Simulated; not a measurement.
**BaSrI4: a single-point run**

The task is a single-point run on BaSrI4. The structure is shown as the input types it.

Program: an electronic-structure code. Level of theory: density functional or hybrid calculation with the settings of its input, plane waves (as first typed). These are calculated values, not measurements.

1 further run of the same task is left out (for a known fault of the program).

## Step 1: Starting point

The structure is trigonal, space group R-3m (No. 166). The conventional cell has a = 5.799 Å, b = 5.799 Å, c = 28.267 Å, α = 90.00°, β = 90.00°, γ = 120.00°. Ba (site symmetry -3m) has 8 I at 3.58 to 3.62 Å as nearest neighbours. Around Sr (site symmetry -3m) lie 8 I at 3.45 to 3.52 Å. I (site symmetry 3m) has 1 Sr at 3.45 Å and 3 Ba at 3.58 Å as nearest neighbours. Around I (site symmetry 3m) lie 3 Sr at 3.52 Å and 1 Ba at 3.62 Å.

As a file:

```
Ba Sr I
1.0
     2.89961    1.67409    9.42248
    -2.89961    1.67409    9.42248
     0.00000   -3.34819    9.42248
Ba Sr I
1 1 4
Direct
  0.00000 0.00000 0.00000
  0.50000 0.50000 0.50000
  0.62215 0.62215 0.62215
  0.87211 0.87211 0.87211
  0.12789 0.12789 0.12789
  0.37785 0.37785 0.37785
```

## Step 2: Running it

Contents of input.yaml:

```yaml
crystal:
  lattice:
    - [2.8996134238, 1.6740925908, 9.422475392]
    - [-2.8996134238, 1.6740925908, 9.422475392]
    - [0.0, -3.3481851816, 9.422475392]
  atoms:
    - { symbol: Ba, position: [0.0, 0.0, 0.0] }
    - { symbol: Sr, position: [0.5, 0.5, 0.5] }
    - { symbol: I, position: [0.622152453, 0.622152453, 0.622152453] }
    - { symbol: I, position: [0.8721057474, 0.8721057474, 0.8721057474] }
    - { symbol: I, position: [0.1278942526, 0.1278942526, 0.1278942526] }
    - { symbol: I, position: [0.377847547, 0.377847547, 0.377847547] }
kpoints:
  mp_grid: { grid: [4, 4, 4] }
hamiltonian:
  xc: pbe
scf:
  occupations: { method: fixed }
  n_extra_bands: 5
  max_iter: 88
output:
  forces: true
  stress: true
  eigenvalues: true
basis:
  ecutrho_ratio: 1
```

Command:

```console
dft run input.yaml --threads 4 --pin off --max-ram 4608MiB --backend cpu --events-out ev --progress --plain --runs-dir out
```

Q: Will this input give a usable result? If not, why, and what should change?

The program finished normally, with warnings (cutoff below recommended). Its log warns: «basis.ecutrho_ratio = 1 (ecutrho = 420 eV) is below the records' recommended 1680 eV»

In the input, basis.ecutrho_ratio is 1. The grid or cutoff for the density and potential is too coarse for the wavefunction basis: a density holds Fourier components up to twice the waves' wavevector.

Run again and compare: delete basis.ecutrho_ratio (the default then holds).

Of two timed runs behind this (inputs of 6 atoms), the shorter took 13 s of wall time and the longer 15 s, on 4 threads of Intel Xeon at 2.5 GHz (Skylake/Cascade Lake). Among them: PBE single point, 15 s. The hosts were shared, and the program was a development build.
